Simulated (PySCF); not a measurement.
# Solver options tried on RbCd, part 2 of 2

PySCF 2.14.0; each run moves one setting of the base script, with the edits that it forces. Earlier steps stand in the parts before.

### Step 7. Smearing width 0.2 hartree

Variant 5 changes smearing width: none → 0.2 hartree; step after the SCF: mp2 → none.

File input.py:

```python
from pyscf import gto, scf

mol = gto.M(
    atom='Rb 0 0 0; Cd 0 0 3.287',
    basis='crenbl',
    ecp={'Rb': 'crenbl', 'Cd': 'crenbl'},
    charge=0,
    spin=1,
    verbose=4,
)
mf = scf.UHF(mol)
mf = scf.addons.smearing_(mf, sigma=0.2, method='fermi')
mf.kernel()
mf.dip_moment()
print('orbital energies (hartree):', [e[max(0, n-3):n+3].round(4) for e, n in zip(mf.mo_energy, mol.nelec)])
```

The run is started by

```bash
python input.py
```

The log of the run:

```text
[... 20 set-up lines left out, the same as in an earlier log ...]
******** <class 'pyscf.scf.smearing.SmearingUHF'> ********
method = SmearingUHF
[... 14 set-up lines left out, the same as in an earlier log ...]
init E= -150.020797494201
    sigma = 0.2  Optimized mu = -0.607736501465  entropy = 12.4130821911
    Total E(T) = -187.96617542962  Free energy = -190.448791867833  E0 = -189.207483648727
cycle= 1 E= -187.96617542962  delta_E= -37.9  |g|= 2.68  |ddm|= 13.5
    sigma = 0.2  Optimized mu = -0.233452282774  entropy = 22.2809826637
    Total E(T) = -182.709911878071  Free energy = -187.166108410807  E0 = -184.938010144439
cycle= 2 E= -182.709911878071  delta_E= 5.26  |g|= 4.38  |ddm|= 7.48
    sigma = 0.2  Optimized mu = -0.540965346725  entropy = 13.0601586034
    Total E(T) = -188.157665254714  Free energy = -190.769696975388  E0 = -189.463681115051
cycle= 3 E= -188.157665254714  delta_E= -5.45  |g|= 1.53  |ddm|=  7.4
    sigma = 0.2  Optimized mu = -0.452606998331  entropy = 14.284121138
    Total E(T) = -188.325404018833  Free energy = -191.182228246426  E0 = -189.753816132629
cycle= 4 E= -188.325404018833  delta_E= -0.168  |g|= 0.484  |ddm|= 1.43
    sigma = 0.2  Optimized mu = -0.438831186611  entropy = 14.6934673544
    Total E(T) = -188.26045119369  Free energy = -191.199144664573  E0 = -189.729797929132
cycle= 5 E= -188.26045119369  delta_E= 0.065  |g|= 0.27  |ddm|= 0.367
    sigma = 0.2  Optimized mu = -0.430457553728  entropy = 14.7787498374
    Total E(T) = -188.26134825192  Free energy = -191.217098219398  E0 = -189.739223235659
cycle= 6 E= -188.26134825192  delta_E= -0.000897  |g|= 0.0778  |ddm|= 0.263
    sigma = 0.2  Optimized mu = -0.423175513319  entropy = 14.9275043408
    Total E(T) = -188.232745638166  Free energy = -191.218246506321  E0 = -189.725496072243
cycle= 7 E= -188.232745638166  delta_E= 0.0286  |g|= 0.0151  |ddm|= 0.135
    sigma = 0.2  Optimized mu = -0.42471956999  entropy = 14.8985867401
    Total E(T) = -188.238590041981  Free energy = -191.218307389995  E0 = -189.728448715988
cycle= 8 E= -188.238590041981  delta_E= -0.00584  |g|= 0.000361  |ddm|= 0.0252
    sigma = 0.2  Optimized mu = -0.424699329389  entropy = 14.8991136246
    Total E(T) = -188.23848470301  Free energy = -191.218307427932  E0 = -189.728396065471
cycle= 9 E= -188.23848470301  delta_E= 0.000105  |g|= 9.01e-05  |ddm|= 0.000744
    sigma = 0.2  Optimized mu = -0.424706475897  entropy = 14.8989553235
    Total E(T) = -188.238516365473  Free energy = -191.21830743017  E0 = -189.728411897822
cycle= 10 E= -188.238516365473  delta_E= -3.17e-05  |g|= 4.08e-06  |ddm|= 0.000111
    sigma = 0.2  Optimized mu = -0.424707078359  entropy = 14.8989470432
    Total E(T) = -188.238518021547  Free energy = -191.218307430178  E0 = -189.728412725862
cycle= 11 E= -188.238518021547  delta_E= -1.66e-06  |g|= 2e-06  |ddm|= 9.31e-06
    sigma = 0.2  Optimized mu = -0.424707150189  entropy = 14.8989459441
    Total E(T) = -188.238518241349  Free energy = -191.218307430178  E0 = -189.728412835764
cycle= 12 E= -188.238518241349  delta_E= -2.2e-07  |g|= 4.84e-07  |ddm|= 4.01e-06
    sigma = 0.2  Optimized mu = -0.424707127171  entropy = 14.8989463371
    Total E(T) = -188.238518162757  Free energy = -191.218307430179  E0 = -189.728412796468
cycle= 13 E= -188.238518162757  delta_E= 7.86e-08  |g|= 1.59e-07  |ddm|= 5.13e-07
    sigma = 0.2  Optimized mu = -0.424707121604  entropy = 14.8989464406
    Total E(T) = -188.238518142064  Free energy = -191.218307430179  E0 = -189.728412786122
cycle= 14 E= -188.238518142064  delta_E= 2.07e-08  |g|= 9.82e-08  |ddm|= 8.99e-08
    sigma = 0.2  Optimized mu = -0.424707116582  entropy = 14.8989465257
    Total E(T) = -188.238518125029  Free energy = -191.218307430178  E0 = -189.728412777604
cycle= 15 E= -188.238518125029  delta_E= 1.7e-08  |g|= 3.51e-08  |ddm|= 1.35e-07
    sigma = 0.2  Optimized mu = -0.424707109566  entropy = 14.8989466633
    Total E(T) = -188.238518097525  Free energy = -191.218307430178  E0 = -189.728412763852
cycle= 16 E= -188.238518097525  delta_E= 2.75e-08  |g|= 5.54e-08  |ddm|= 1.01e-07
    sigma = 0.2  Optimized mu = -0.424707111553  entropy = 14.8989466368
    Total E(T) = -188.238518102817  Free energy = -191.218307430179  E0 = -189.728412766498
cycle= 17 E= -188.238518102817  delta_E= -5.29e-09  |g|= 9.18e-09  |ddm|= 9.69e-08
    sigma = 0.2  Optimized mu = -0.424707110888  entropy = 14.8989466575
    Total E(T) = -188.238518098684  Free energy = -191.218307430179  E0 = -189.728412764431
cycle= 18 E= -188.238518098684  delta_E= 4.13e-09  |g|= 1.61e-08  |ddm|= 2.77e-08
    sigma = 0.2  Optimized mu = -0.424707112558  entropy = 14.8989466228
    Total E(T) = -188.238518105619  Free energy = -191.218307430178  E0 = -189.728412767899
cycle= 19 E= -188.238518105619  delta_E= -6.94e-09  |g|= 2.36e-08  |ddm|= 2.87e-08
    sigma = 0.2  Optimized mu = -0.424707112101  entropy = 14.8989466283
    Total E(T) = -188.238518104514  Free energy = -191.218307430178  E0 = -189.728412767346
cycle= 20 E= -188.238518104514  delta_E= 1.11e-09  |g|= 1.08e-08  |ddm|= 1.76e-08
    sigma = 0.2  Optimized mu = -0.424707111857  entropy = 14.8989466272
    Total E(T) = -188.238518104746  Free energy = -191.218307430179  E0 = -189.728412767462
cycle= 21 E= -188.238518104746  delta_E= -2.32e-10  |g|= 2.41e-09  |ddm|= 1.63e-08
    sigma = 0.2  Optimized mu = -0.424707112317  entropy = 14.8989466153
    Total E(T) = -188.238518107122  Free energy = -191.218307430178  E0 = -189.72841276865
Extra cycle  E= -188.238518107122  delta_E= -2.38e-09  |g|= 3.04e-09  |ddm|= 7.76e-09
converged SCF energy = -188.238518107122  <S^2> = -7.8159701e-14  2S+1 = 1
Dipole moment(X, Y, Z, Debye):  0.00000,  0.00000,  6.39577
orbital energies (hartree): [array([-0.9552, -0.3426, -0.1097, -0.0953, -0.0953, -0.0422]), array([-0.9552, -0.9552, -0.3426, -0.1097, -0.0953, -0.0953])]
```

It took 1.2 s on 1 thread, shared host.

The smearing width (0.2 hartree) was meant as a poor choice, so the numbers below may not describe RbCd as the base run means it. Outcome: E(SCF) = -188.238518 Eh, ⟨S²⟩ = 0.000, μ = 6.40 D.

Smearing with one chemical potential does not keep the typed spin. The energy is that at the smeared occupations, without the entropy term. Smearing with one chemical potential need not keep the typed spin, and ⟨S²⟩ has no meaning at fractional occupations. Both spins end with the same levels: the smearing has lost the typed open shell.

### Step 8. Convergence threshold 1e-05 hartree

Variant 6 changes convergence threshold: default → 1e-05 hartree.

File input.py:

```python
from pyscf import gto, scf, mp

mol = gto.M(
    atom='Rb 0 0 0; Cd 0 0 3.287',
    basis='crenbl',
    ecp={'Rb': 'crenbl', 'Cd': 'crenbl'},
    charge=0,
    spin=1,
    verbose=4,
)
mf = scf.UHF(mol)
mf.conv_tol = 1e-05
mf.kernel()
mp.MP2(mf).kernel()
mf.dip_moment()
print('orbital energies (hartree):', [e[max(0, n-3):n+3].round(4) for e, n in zip(mf.mo_energy, mol.nelec)])
```

The run is started by

```bash
python input.py
```

The log of the run:

```text
[... 29 set-up lines left out, the same as in an earlier log ...]
SCF conv_tol = 1e-05
[... 5 set-up lines left out, the same as in an earlier log ...]
Set gradient conv threshold to 0.00316228
init E= -150.020797494201
[... the frontier-level lines of each cycle are left out ...]

cycle= 1 E= -189.030441013993  delta_E=  -39  |g|= 1.77  |ddm|= 12.9
cycle= 2 E= -189.341061763866  delta_E= -0.311  |g|= 1.27  |ddm|= 3.09
cycle= 3 E= -189.686452188649  delta_E= -0.345  |g|= 0.0871  |ddm|= 1.05
cycle= 4 E= -189.691745659187  delta_E= -0.00529  |g|= 0.0187  |ddm|= 0.231
cycle= 5 E= -189.69392351572  delta_E= -0.00218  |g|= 0.00976  |ddm|= 0.199
cycle= 6 E= -189.694914704665  delta_E= -0.000991  |g|= 0.00301  |ddm|= 0.201
cycle= 7 E= -189.695016761653  delta_E= -0.000102  |g|= 0.00122  |ddm|= 0.0652
cycle= 8 E= -189.695033341957  delta_E= -1.66e-05  |g|= 0.000742  |ddm|= 0.0277
cycle= 9 E= -189.695039905696  delta_E= -6.56e-06  |g|= 0.000424  |ddm|= 0.0234
Extra cycle  E= -189.695040728029  delta_E= -8.22e-07  |g|= 0.000356  |ddm|= 0.00217
converged SCF energy = -189.695040728029  <S^2> = 0.77537847  2S+1 = 2.0252195

******** <class 'pyscf.mp.ump2.UMP2'> ********
nocc = (np.int64(15), np.int64(14)), nmo = (60, 60)
E(UMP2) = -189.965245492079  E_corr = -0.270204764050426
E(SCS-UMP2) = -189.953657308926  E_corr = -0.258616580897198
E_corr(same-spin) = -0.075725926111516
E_corr(oppo-spin) = -0.19447883793891
Dipole moment(X, Y, Z, Debye):  0.00000,  0.00000,  1.72579
orbital energies (hartree): [array([-0.7344, -0.3076, -0.1316,  0.0077,  0.0077,  0.0255]), array([-0.7343, -0.734 , -0.3002,  0.0177,  0.0184,  0.0184])]
```

It took 1.3 s on 1 thread, shared host.

This run: E(SCF) = -189.695041 Eh (+0.0001 eV from the base), 9 cycles, E(MP2) − E(SCF) = -0.27020 Eh, ⟨S²⟩ = 0.775, μ = 1.73 D (of the SCF density).

### Step 9. Comparison

This closing draws on all 2 parts.

```
                                     run  E(SCF) (hartree)  from base (eV)   cycles  gap, α spin (eV)  SCF dipole (D)              after the SCF
                                    base       -189.695043               0       14              3.79            1.79  MP2 correlation -7.355 eV
                  second-order solver on       -189.695043          0.0000  4 macro              3.79            1.79  MP2 correlation -7.355 eV
                initial guess mod_huckel       -189.695043          0.0000       12              3.79            1.79  MP2 correlation -7.355 eV
                       initial guess chk       -189.695043          0.0000       14              3.79            1.79  MP2 correlation -7.355 eV
                             damping 0.2       -189.695043          0.0000       17              3.79            1.79  MP2 correlation -7.355 eV
smearing width 0.2 hartree (poor choice)       -188.238518  not comparable       21               n/a            6.40                        n/a
     convergence threshold 1e-05 hartree       -189.695041         +0.0001        9              3.79            1.73  MP2 correlation -7.353 eV
```

Wall time on 1 thread, shared host, start-up included: base 1.4 s; second-order solver on 1.9 s; initial guess mod_huckel 1.4 s; initial guess chk 1.4 s; damping 0.2 1.5 s; smearing width 0.2 hartree (poor choice) 1.2 s; convergence threshold 1e-05 hartree 1.3 s.

Distance from each run's final energy (log10 hartree) by cycle:

```
                                     run  cycle 1  cycle 2  cycle 3  cycle 5  cycle 8  cycle 12
                                    base     -0.2     -0.5     -2.1     -3.0     -5.0      -8.3
                  second-order solver on     -2.0     -5.3    < -11     done     done      done
                initial guess mod_huckel     -2.5     -2.9     -3.2     -3.9     -6.6     -10.6
                       initial guess chk     -0.2     -0.5     -2.1     -3.0     -5.0      -8.3
                             damping 0.2     -0.2     -1.1     -1.8     -2.7     -3.5      -5.7
smearing width 0.2 hartree (poor choice)     -0.6      0.7     -1.1     -1.7     -4.1      -6.9
     convergence threshold 1e-05 hartree     -0.2     -0.5     -2.1     -3.0     -5.1      done
```

In words: With second-order solver on or initial guess mod_huckel or initial guess chk or damping 0.2 the SCF ends at the base energy. PySCF falls back to minao for a guess that it doesn't know or can't read, so that run repeats the base. The base needs 14 cycles and the run with damping 0.2 needs 17. Rows marked «poor choice» come from settings spoiled on purpose.
